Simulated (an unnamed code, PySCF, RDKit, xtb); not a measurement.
**C2H7CuSi: a search for the lowest isomer**

Only the formula C2H7CuSi is given. Aim: find the structure of lowest free energy at 298.15 K, then its properties.

The funnel: GFN2-xTB relaxations, single points with a density functional, relaxations at B3LYP-D3(BJ)/def2-SVP, harmonic vibrations, and a last energy at a higher level. All values are calculated.

7 further runs of the same task are left out: 7 set aside as unsound or not needed.

**1. Possible bonding patterns**

All bonding patterns within simple valence rules are listed by program: one Lewis structure each, at most two rings and one unusual centre or charged pair. O–O, O–halogen and N–halogen bonds and N–N–N chains are not drawn. That gives 13 candidates.

| label | SMILES | spin |
| --- | --- | --- |
| c157 | C[SiH](C)[Cu] | singlet |
| c184 | [CH3][Cu-][CH+][SiH3] | singlet |
| c299 | C[CH+][Cu-][SiH3] | singlet |
| c390 | C[Si+](C)[CuH-] | singlet |
| c394 | CC[SiH+][CuH-] | singlet |
| c439 | C[SiH2][CH2][Cu] | singlet |
| c444 | [CH2+][Cu-][SiH2]C | singlet |
| c514 | [SiH3]C[CH2][Cu] | singlet |
| c706 | C[SiH+][Cu-][CH3] | singlet |
| c716 | C[CH2][Cu-][SiH2+] | singlet |
| c818 | CC[SiH2][Cu] | singlet |
| c929 | C[C@H]([SiH3])[Cu] | singlet |
| c950 | [CH2+][Cu-][CH2][SiH3] | singlet |

Candidates are built by distance geometry, with a force field where one applies, in up to four conformers (letters a to d). 6 starts with atoms placed at random are added, to find patterns that the rules miss.

**2. Search with GFN2-xTB**

All 33 starts are relaxed the same way. One of them, c823 (atoms placed at random), in full:

start.xyz

```xyz
11
c823
C     -1.370040    -0.311030    -1.399030
C     -0.328450     0.884740     0.889820
Cu    -0.875510    -2.372160     0.273090
Si     1.046600    -0.338790    -0.499300
H      0.532850    -1.816900    -0.466480
H     -0.219330     1.647130    -0.429030
H      1.097950     1.588430    -1.021650
H      1.480440     0.898540     0.582610
H     -1.674470    -0.697340     1.078980
H     -0.207220    -0.998340    -1.391410
H     -0.370090     0.854740    -1.130360
```

The run is started by

```sh
$ xtb start.xyz --gfn 2 --opt
```

The program printed (excerpt; [...] marks lines left out):

```text
* xtb version 6.7.1
[...]
          :  # basis functions                  35          :
[...]
          :  # electrons                        30          :
[...]
          :  Hamiltonian                  GFN2-xTB          :
[...]
          :  net charge                          0          :
          :  unpaired electrons                  0          :
[...]
   *** convergence criteria satisfied after 26 iterations ***
[...]
   *** GEOMETRY OPTIMIZATION CONVERGED AFTER 51 ITERATIONS ***
[...]
   *** convergence criteria satisfied after 3 iterations ***
[...]
         ::                     SUMMARY                     ::
         :::::::::::::::::::::::::::::::::::::::::::::::::::::
         :: total energy             -13.439870646441 Eh    ::
         :: gradient norm              0.000163967681 Eh/a0 ::
         :: HOMO-LUMO gap              0.613474216006 eV    ::
         ::.................................................::
         :: SCC energy               -13.584551181597 Eh    ::
         :: -> isotropic ES            0.019030180906 Eh    ::
         :: -> anisotropic ES          0.001284747725 Eh    ::
         :: -> anisotropic XC         -0.068016988051 Eh    ::
         :: -> dispersion             -0.007382597045 Eh    ::
         :: repulsion energy           0.144680535156 Eh    ::
         :: add. restraining           0.000000000000 Eh    ::
         :: total charge               0.000000000001 e     ::
         :::::::::::::::::::::::::::::::::::::::::::::::::::::
[...]
        15        2.0000           -0.3066685              -8.3449 (HOMO)
        16        0.0000           -0.2841237              -7.7314 (LUMO)
[...]
          | TOTAL ENERGY              -13.439870646441 Eh   |
          | GRADIENT NORM               0.000163967681 Eh/α |
          | HOMO-LUMO GAP               0.613474216006 eV   |
           -------------------------------------------------
[...]
```

**3. The minima found**

32 of the 33 relaxations converged; 7 ended on a minimum already found. 25 distinct structures remain, the lowest 22 here:

| label | start | SMILES after | spin | energy (kcal/mol) | note |
| --- | --- | --- | --- | --- | --- |
| c394a | drawn | [CH3][CH2][SiH][CuH] ‡ | singlet | 0.0 |  |
| c390a | drawn | [CH3][Si]([CH3])[CuH] ‡ | singlet | 0.0 |  |
| c823 | random | [CH2][CH][SiH2].[CuH2] ‡ | singlet | 30.5 | loosely bound |
| c706a | drawn | [CH3][SiH][Cu][CH3] ‡ | singlet | 31.9 |  |
| c716d | drawn | [CH3][CH2][Cu][SiH2] ‡ | singlet | 32.5 |  |
| c716b | drawn | [CH3][CH2][Cu][SiH2] ‡ | singlet | 32.6 |  |
| c716c | drawn | [CH3][CH2][Cu][SiH2] ‡ | singlet | 32.7 |  |
| c818b | drawn | CC[SiH2][Cu] | singlet | 38.4 |  |
| c818a | drawn | CC[SiH2][Cu] | singlet | 39.1 |  |
| c157a | drawn | C[SiH](C)[Cu] | singlet | 41.7 |  |
| c190 | random | [CH2]1[SiH2][CH2][CuH]1 ‡ | singlet | 49.9 |  |
| c439b | drawn | C[SiH2][CH2][Cu] | singlet | 54.0 |  |
| c929a | drawn | C[C@H]([SiH3])[Cu] | singlet | 54.3 |  |
| c514a | drawn | [SiH3]C[CH2][Cu] | singlet | 54.8 |  |
| c514b | drawn | [SiH3]C[CH2][Cu] | singlet | 55.0 |  |
| c439a | drawn | C[SiH2][CH2][Cu] | singlet | 55.3 |  |
| c299a | drawn | [CH3][CH][Cu][SiH3] ‡ | singlet | 74.2 |  |
| c339 | random | [H][H].[SiH3][CH][C][CuH] ‡ | singlet | 76.6 | fell apart |
| c444d | drawn | [CH2][Cu][SiH2][CH3] ‡ | singlet | 88.2 |  |
| c444c | drawn | [CH2][Cu][SiH2][CH3] ‡ | singlet | 88.4 |  |
| c444b | drawn | [CH2][Cu][SiH2][CH3] ‡ | singlet | 88.4 |  |
| c184a | drawn | [CH3][Cu][CH][SiH3] ‡ | singlet | 92.0 |  |

‡ marks the bonded skeleton alone, with all bonds drawn single: no Lewis structure was assigned that passes a check against the bond lengths.

**4. Second filter: single points**

A choice of the minima (the low ones first, few conformers of a pattern, up to a cap) and the lowest that fell apart get a single point at r2SCAN-D4/def2-SVP on the tight-binding geometry, and one at HF/STO-3G for comparison. The lowest singlets are also tried as triplets at the same geometry (label ending in t). The first, c394a:

input.yaml

```yaml
crystal:
  periodic: [false, false, false]
  atoms:
    - {symbol: C, position_ang: [2.450258, -0.798156, 2.294778]}
    - {symbol: C, position_ang: [2.081989, 0.646957, 2.632930]}
    - {symbol: Cu, position_ang: [2.809045, 3.899517, 0.713855]}
    - {symbol: Si, position_ang: [2.018567, 1.816758, 1.088117]}
    - {symbol: H, position_ang: [3.446196, -0.850523, 1.861317]}
    - {symbol: H, position_ang: [2.439031, -1.412980, 3.192250]}
    - {symbol: H, position_ang: [1.746629, -1.223079, 1.583149]}
    - {symbol: H, position_ang: [2.786008, 1.024229, 3.378160]}
    - {symbol: H, position_ang: [1.099118, 0.655577, 3.113311]}
    - {symbol: H, position_ang: [1.186698, 0.882312, 0.259138]}
    - {symbol: H, position_ang: [3.289313, 5.346587, 0.448517]}
basis:
  gaussian:
    orbitals: def2-SVP
total_charge: 0
hamiltonian:
  xc: r2scan
  dispersion: d4
scf:
  lower_state_search: "off"
output:
  orbitals: {seedname: orbitals}
```

The run is started by

```sh
$ dft run input.yaml --threads 2 --pin off --max-ram 4350MiB --events-out events.jsonl --progress --plain --runs-dir runs
```

The program printed (excerpt; [...] marks lines left out):

```text
Warning: RAYON_NUM_THREADS=2 ignored (pool sized by the plan → 2); use --threads N
Functional definition: r2SCAN
  name "r2SCAN"
[...]
1302 factors; their error is unknown
[...]
mean field -54692.03899163 eV, -2009.8953613469 hartree, gradient 1.5e-6 eV, S^2 0.000000; 0 other end points of the search recorded, 0 dependent functions left out
reference -54692.03901077 eV, -2009.8953620501 hartree; 31, 31 occupied and 81, 81 virtual orbitals, 1302 factors
Total energy: -54692.09518322 eV, -2009.8974263499 hartree
Checks for a lower state left out: stability, starts, cluster_reference, orbital_swaps, neighbouring_geometries, increment
```

Wall time 1.4 s (2 threads of Intel Xeon 6975P-C (Granite Rapids), shared host).

Relative energies in kcal/mol, each column from its lowest structure that stays in one piece:

| label | SMILES | spin | GFN2-xTB | HF/STO-3G | r2SCAN-D4/def2-SVP |
| --- | --- | --- | --- | --- | --- |
| c390a | [CH3][Si]([CH3])[CuH] ‡ | singlet | 0.0 | 0.0 | 0.0 |
| c706a | [CH3][SiH][Cu][CH3] ‡ | singlet | 31.9 | 15.8 | 5.5 |
| c394a | [CH3][CH2][SiH][CuH] ‡ | singlet | 0.0 | 13.4 | 13.8 |
| c706at | [CH3][SiH][Cu][CH3] ‡ | triplet | – | – | 36.6 |
| c823 | [CH2][CH][SiH2].[CuH2] ‡ | singlet | 30.5 | 93.2 | 37.6 |
| c390at | [CH3][Si]([CH3])[CuH] ‡ | triplet | – | – | 38.4 |
| c394at | [CH3][CH2][SiH][CuH] ‡ | triplet | – | – | 46.6 |
| c339 | [H][H].[SiH3][CH][C][CuH] ‡ | singlet | 76.6 | 76.7 | 67.2 |

‡ marks the bonded skeleton alone, with all bonds drawn single: no Lewis structure was assigned that passes a check against the bond lengths.

**5. Refinement at B3LYP-D3(BJ)/def2-SVP**

3 candidates are relaxed at B3LYP-D3(BJ)/def2-SVP (chosen among the lowest in one piece). The first, c390a:

input.yaml

```yaml
crystal:
  periodic: [false, false, false]
  atoms:
    - {symbol: C, position_ang: [-0.148152, 1.726947, -1.702040]}
    - {symbol: C, position_ang: [1.357345, 0.758526, 0.586808]}
    - {symbol: Cu, position_ang: [-1.159427, 3.432635, 1.584664]}
    - {symbol: Si, position_ang: [-0.038509, 2.040093, 0.202610]}
    - {symbol: H, position_ang: [-0.962895, 2.279820, -2.162999]}
    - {symbol: H, position_ang: [-0.300097, 0.672090, -1.922075]}
    - {symbol: H, position_ang: [0.771957, 2.033460, -2.196317]}
    - {symbol: H, position_ang: [1.712265, 0.836643, 1.611774]}
    - {symbol: H, position_ang: [2.214304, 0.890173, -0.070891]}
    - {symbol: H, position_ang: [0.992399, -0.257822, 0.447643]}
    - {symbol: H, position_ang: [-1.918212, 4.379222, 2.545512]}
basis:
  gaussian:
    orbitals: def2-SVP
scf:
  lower_state_search: off
hamiltonian:
  xc: {name: B3LYP}
  dispersion: d3bj
relax:
  f_tol: 0.003
```

The run is started by

```sh
$ dft run input.yaml --threads 2 --pin off --max-ram 4350MiB --events-out events.jsonl --progress --plain --runs-dir runs
```

The program printed:

```text
Warning: RAYON_NUM_THREADS=2 ignored (pool sized by the plan → 2); use --threads N
The last accepted step is kept in runs//last_step.txt (removed where the run ends without a failure and the disk answers)
Functional definition: B3LYP
  name "B3LYP"
  parameter a0 = 0.2
  parameter ax = 0.72
  parameter ac = 0.81
  exchange = (1 - a0 - ax)*slater_x + ax*b88_x + a0*exact_x
  correlation = (1 - ac)*vwn_rpa_c + ac*lyp_c
these checks for a lower state are left out or cut short: stability, starts, cluster_reference, orbital_swaps, neighbouring_geometries, increment
1259 factors; integrals over basis functions are off by at most 4.8e-4 eV
mean field evaluation 1: about -54684.6667 eV, gradient 7.4e1 eV
mean field evaluation 2: about -54513.6185 eV, gradient 3.4e2 eV
mean field evaluation 4: about -54696.2927 eV, gradient 2.3e1 eV
mean field evaluation 8: about -54697.0681 eV, gradient 5.3e-1 eV
mean field evaluation 16: about -54697.0685 eV, gradient 1.5e-5 eV
mean field -54697.06851901 eV, -2010.0801930689 hartree, gradient 3.0e-6 eV, S^2 0.000000; 0 other end points of the search recorded, 0 dependent functions left out
the calculation of the forces begins
reference -54697.06881779 eV, -2010.0802040491 hartree; 31, 31 occupied and 81, 81 virtual orbitals, 1259 factors
relax step   1: F+E_penalty+E_count = -54697.50371810 eV  Δ(F+E_penalty+E_count) = +0.000e0 eV  max|allowed force component| = 8.917e-1 eV/Å  Δτ_max = 0.0000 Å  (16 SCF iters, accepted)
these checks for a lower state are left out or cut short: stability, starts, cluster_reference, orbital_swaps, neighbouring_geometries, increment
1259 factors; integrals over basis functions are off by at most 4.7e-4 eV
mean field -54697.13329279 eV, -2010.0825734615 hartree, gradient 2.5e-6 eV, S^2 0.000000; 0 other end points of the search recorded, 0 dependent functions left out
the calculation of the forces begins
reference -54697.13359119 eV, -2010.0825844275 hartree; 31, 31 occupied and 81, 81 virtual orbitals, 1259 factors
relax step   2: F+E_penalty+E_count = -54697.56858336 eV  Δ(F+E_penalty+E_count) = -6.487e-2 eV  max|allowed force component| = 5.799e-1 eV/Å  Δτ_max = 0.0977 Å  (21 SCF iters, accepted)
these checks for a lower state are left out or cut short: stability, starts, cluster_reference, orbital_swaps, neighbouring_geometries, increment
1259 factors; integrals over basis functions are off by at most 4.5e-4 eV
mean field evaluation 32: about -54697.1592 eV, gradient 1.2e-6 eV
mean field -54697.15920212 eV, -2010.0835256117 hartree, gradient 1.4e-6 eV, S^2 0.000000; 0 other end points of the search recorded, 0 dependent functions left out
the calculation of the forces begins
reference -54697.15950001 eV, -2010.0835365592 hartree; 31, 31 occupied and 81, 81 virtual orbitals, 1259 factors
relax step   3: F+E_penalty+E_count = -54697.59789420 eV  Δ(F+E_penalty+E_count) = -2.931e-2 eV  max|allowed force component| = 1.651e-1 eV/Å  Δτ_max = 0.0445 Å  (23 SCF iters, accepted)
[... from here on, the SCF cycles and remarks between the steps are left out ...]
relax step   4: F+E_penalty+E_count = -54697.59920533 eV  Δ(F+E_penalty+E_count) = -1.311e-3 eV  max|allowed force component| = 4.507e-2 eV/Å  Δτ_max = 0.0099 Å  (16 SCF iters, accepted)
relax step   5: F+E_penalty+E_count = -54697.59976527 eV  Δ(F+E_penalty+E_count) = -5.599e-4 eV  max|allowed force component| = 2.595e-2 eV/Å  Δτ_max = 0.0327 Å  (22 SCF iters, accepted)
relax step   6: F+E_penalty+E_count = -54697.60021147 eV  Δ(F+E_penalty+E_count) = -4.462e-4 eV  max|allowed force component| = 4.226e-2 eV/Å  Δτ_max = 0.0445 Å  (22 SCF iters, accepted)
relax step   7: F+E_penalty+E_count = -54697.60052738 eV  Δ(F+E_penalty+E_count) = -3.159e-4 eV  max|allowed force component| = 7.577e-2 eV/Å  Δτ_max = 0.0465 Å  (22 SCF iters, accepted)
relax step   8: F+E_penalty+E_count = -54697.60096266 eV  Δ(F+E_penalty+E_count) = -4.353e-4 eV  max|allowed force component| = 5.397e-2 eV/Å  Δτ_max = 0.0168 Å  (22 SCF iters, accepted)
relax step   9: F+E_penalty+E_count = -54697.60189457 eV  Δ(F+E_penalty+E_count) = -9.319e-4 eV  max|allowed force component| = 4.210e-2 eV/Å  Δτ_max = 0.0610 Å  (23 SCF iters, accepted)
relax step  10: F+E_penalty+E_count = -54697.59522688 eV  Δ(F+E_penalty+E_count) = +6.668e-3 eV  max|allowed force component| = 3.711e-1 eV/Å  Δτ_max = 0.1620 Å  (22 SCF iters, rejected (line search))
relax step  11: F+E_penalty+E_count = -54697.60301072 eV  Δ(F+E_penalty+E_count) = -1.116e-3 eV  max|allowed force component| = 3.676e-2 eV/Å  Δτ_max = 0.0326 Å  (23 SCF iters, accepted)
relax step  12: F+E_penalty+E_count = -54697.60445473 eV  Δ(F+E_penalty+E_count) = -1.444e-3 eV  max|allowed force component| = 2.012e-1 eV/Å  Δτ_max = 0.0982 Å  (22 SCF iters, accepted)
relax step  13: F+E_penalty+E_count = -54697.60795585 eV  Δ(F+E_penalty+E_count) = -3.501e-3 eV  max|allowed force component| = 1.391e-1 eV/Å  Δτ_max = 0.0441 Å  (22 SCF iters, accepted)
relax step  14: F+E_penalty+E_count = -54697.61277419 eV  Δ(F+E_penalty+E_count) = -4.818e-3 eV  max|allowed force component| = 1.792e-1 eV/Å  Δτ_max = 0.1171 Å  (22 SCF iters, accepted)
relax step  15: F+E_penalty+E_count = -54697.61025366 eV  Δ(F+E_penalty+E_count) = +2.521e-3 eV  max|allowed force component| = 2.681e-1 eV/Å  Δτ_max = 0.1813 Å  (22 SCF iters, rejected (line search))
relax step  16: F+E_penalty+E_count = -54697.60633550 eV  Δ(F+E_penalty+E_count) = +6.439e-3 eV  max|allowed force component| = 3.987e-1 eV/Å  Δτ_max = 0.0907 Å  (22 SCF iters, rejected (line search))
relax step  17: F+E_penalty+E_count = -54697.61708107 eV  Δ(F+E_penalty+E_count) = -4.307e-3 eV  max|allowed force component| = 1.826e-2 eV/Å  Δτ_max = 0.0440 Å  (23 SCF iters, accepted)
relax step  18: F+E_penalty+E_count = -54697.61838024 eV  Δ(F+E_penalty+E_count) = -1.299e-3 eV  max|allowed force component| = 4.608e-2 eV/Å  Δτ_max = 0.0728 Å  (22 SCF iters, accepted)
relax step  19: F+E_penalty+E_count = -54697.61265815 eV  Δ(F+E_penalty+E_count) = +5.722e-3 eV  max|allowed force component| = 2.278e-1 eV/Å  Δτ_max = 0.0902 Å  (22 SCF iters, rejected (line search))
relax step  20: F+E_penalty+E_count = -54697.61953342 eV  Δ(F+E_penalty+E_count) = -1.153e-3 eV  max|allowed force component| = 1.766e-2 eV/Å  Δτ_max = 0.0451 Å  (22 SCF iters, accepted)
relax step  21: F+E_penalty+E_count = -54697.62002235 eV  Δ(F+E_penalty+E_count) = -4.889e-4 eV  max|allowed force component| = 1.070e-1 eV/Å  Δτ_max = 0.0733 Å  (22 SCF iters, accepted)
relax step  22: F+E_penalty+E_count = -54697.62077309 eV  Δ(F+E_penalty+E_count) = -7.507e-4 eV  max|allowed force component| = 2.962e-2 eV/Å  Δτ_max = 0.0189 Å  (23 SCF iters, accepted)
relax step  23: F+E_penalty+E_count = -54697.62112914 eV  Δ(F+E_penalty+E_count) = -3.560e-4 eV  max|allowed force component| = 2.847e-2 eV/Å  Δτ_max = 0.0359 Å  (22 SCF iters, accepted)
relax step  24: F+E_penalty+E_count = -54697.62134229 eV  Δ(F+E_penalty+E_count) = -2.132e-4 eV  max|allowed force component| = 7.087e-2 eV/Å  Δτ_max = 0.0642 Å  (21 SCF iters, accepted)
relax step  25: F+E_penalty+E_count = -54697.62153086 eV  Δ(F+E_penalty+E_count) = -1.886e-4 eV  max|allowed force component| = 2.087e-2 eV/Å  Δτ_max = 0.0030 Å  (16 SCF iters, accepted)
relax step  26: F+E_penalty+E_count = -54697.62152708 eV  Δ(F+E_penalty+E_count) = +3.780e-6 eV  max|allowed force component| = 2.072e-2 eV/Å  Δτ_max = 0.0009 Å  (14 SCF iters, rejected (line search))
relax step  27: F+E_penalty+E_count = -54697.62155646 eV  Δ(F+E_penalty+E_count) = -2.560e-5 eV  max|allowed force component| = 6.997e-3 eV/Å  Δτ_max = 0.0004 Å  (15 SCF iters, accepted)
relax step  28: F+E_penalty+E_count = -54697.62155826 eV  Δ(F+E_penalty+E_count) = -1.798e-6 eV  max|allowed force component| = 6.468e-3 eV/Å  Δτ_max = 0.0004 Å  (10 SCF iters, accepted)
relax step  29: F+E_penalty+E_count = -54697.62164128 eV  Δ(F+E_penalty+E_count) = -8.302e-5 eV  max|allowed force component| = 9.805e-3 eV/Å  Δτ_max = 0.0226 Å  (23 SCF iters, accepted)
relax step  30: F+E_penalty+E_count = -54697.62169646 eV  Δ(F+E_penalty+E_count) = -5.518e-5 eV  max|allowed force component| = 2.654e-2 eV/Å  Δτ_max = 0.0403 Å  (22 SCF iters, accepted)
relax step  31: F+E_penalty+E_count = -54697.62172879 eV  Δ(F+E_penalty+E_count) = -3.233e-5 eV  max|allowed force component| = 1.228e-2 eV/Å  Δτ_max = 0.0034 Å  (16 SCF iters, accepted)
relax step  32: F+E_penalty+E_count = -54697.62175625 eV  Δ(F+E_penalty+E_count) = -2.746e-5 eV  max|allowed force component| = 3.445e-3 eV/Å  Δτ_max = 0.0137 Å  (15 SCF iters, accepted)
relax step  33: F+E_penalty+E_count = -54697.62177243 eV  Δ(F+E_penalty+E_count) = -1.618e-5 eV  max|allowed force component| = 4.281e-3 eV/Å  Δτ_max = 0.0209 Å  (23 SCF iters, accepted)
relax step  34: F+E_penalty+E_count = -54697.62177829 eV  Δ(F+E_penalty+E_count) = -5.858e-6 eV  max|allowed force component| = 8.862e-3 eV/Å  Δτ_max = 0.0165 Å  (14 SCF iters, accepted)
relax step  35: F+E_penalty+E_count = -54697.62178432 eV  Δ(F+E_penalty+E_count) = -6.037e-6 eV  max|allowed force component| = 2.809e-3 eV/Å  Δτ_max = 0.0020 Å  (14 SCF iters, accepted)
relax step  36: F+E_penalty+E_count = -54697.62178760 eV  Δ(F+E_penalty+E_count) = -3.280e-6 eV  max|allowed force component| = 1.629e-3 eV/Å  Δτ_max = 0.0045 Å  (14 SCF iters, accepted)
relax step  37: F+E_penalty+E_count = -54697.62178974 eV  Δ(F+E_penalty+E_count) = -2.140e-6 eV  max|allowed force component| = 2.481e-3 eV/Å  Δτ_max = 0.0058 Å  (14 SCF iters, accepted)
these checks for a lower state are left out or cut short: stability, starts, cluster_reference, orbital_swaps, neighbouring_geometries, increment
1259 factors; integrals over basis functions are off by at most 4.3e-4 eV
mean field -54697.17850016 eV, -2010.0842348018 hartree, gradient 1.9e-6 eV, S^2 0.000000; 0 other end points of the search recorded, 0 dependent functions left out
the calculation of the forces begins
reference -54697.17879534 eV, -2010.0842456493 hartree; 31, 31 occupied and 81, 81 virtual orbitals, 1259 factors
relax step  38: F+E_penalty+E_count = -54697.62179054 eV  Δ(F+E_penalty+E_count) = -7.954e-7 eV  max|allowed force component| = 1.324e-3 eV/Å  Δτ_max = 0.0041 Å  (14 SCF iters, accepted)
Total energy: -54697.62208571 eV, -2010.1005362701 hartree
Atom 0 at    -0.159885     1.814156    -1.694431 Å, force     0.000128     0.000640     0.000939 eV/Å
Atom 1 at     1.394592     0.816427     0.626389 Å, force    -0.000130     0.000248    -0.000601 eV/Å
Atom 2 at    -0.964707     3.497698     1.483328 Å, force     0.000474    -0.000243    -0.000285 eV/Å
Atom 3 at     0.255124     2.231569     0.102634 Å, force    -0.000251     0.000067     0.000104 eV/Å
Atom 4 at    -0.885516     2.510561    -2.138919 Å, force    -0.000478     0.000584     0.000010 eV/Å
Atom 5 at    -0.562369     0.787409    -1.766893 Å, force    -0.000456    -0.001324    -0.000110 eV/Å
Atom 6 at     0.763202     1.831694    -2.302764 Å, force     0.000953     0.000034    -0.000438 eV/Å
Atom 7 at     1.881840     0.996629     1.595869 Å, force    -0.000021     0.000054     0.000047 eV/Å
Atom 8 at     2.162247     0.596062    -0.135113 Å, force    -0.000185     0.000042     0.000272 eV/Å
Atom 9 at     0.775852    -0.096363     0.725876 Å, force     0.000112    -0.000155     0.000053 eV/Å
Atom 10 at    -2.139402     3.805946     2.428713 Å, force    -0.000146     0.000052     0.000009 eV/Å
Dipole moment:     0.690151    -0.459392    -0.671040 e Å
Checks for a lower state left out: stability, starts, cluster_reference, orbital_swaps, neighbouring_geometries, increment
```

Run time: 59 s. Hardware: 2 threads of Intel Xeon 6975P-C (Granite Rapids), shared host.

Energy change by step (eV): 0.0000, -0.0649, -0.0942, -0.0955, -0.0960, -0.0965, -0.0968, -0.0972, -0.0982, -0.0915, -0.0993, -0.1007, -0.1042, -0.1091, -0.1065, -0.1026, -0.1134, -0.1147, -0.1089, -0.1158, -0.1163, -0.1171, -0.1174, -0.1176, -0.1178, -0.1178, -0.1178, -0.1178, -0.1179, -0.1180.

After the run. Bond lengths: C1–Si4 1.891 Å, C2–Si4 1.891 Å, Cu3–Si4 2.235 Å, C1–H5 1.100 Å, C1–H6 1.105 Å, C1–H7 1.106 Å, C2–H8 1.100 Å, C2–H9 1.104 Å, C2–H10 1.107 Å, Cu3–H11 1.539 Å. Some angles: C1–Si4–C2 103.3°, C1–Si4–Cu3 126.3°, C2–Si4–Cu3 125.6°, Si4–C1–H5 112.9°, Si4–C1–H6 110.3°, Si4–C1–H7 109.6°, Si4–C2–H8 112.9°, Si4–C2–H9 112.2°, Si4–C2–H10 107.8°, Si4–Cu3–H11 155.4°.

(Part 1 of 3 ends here.)
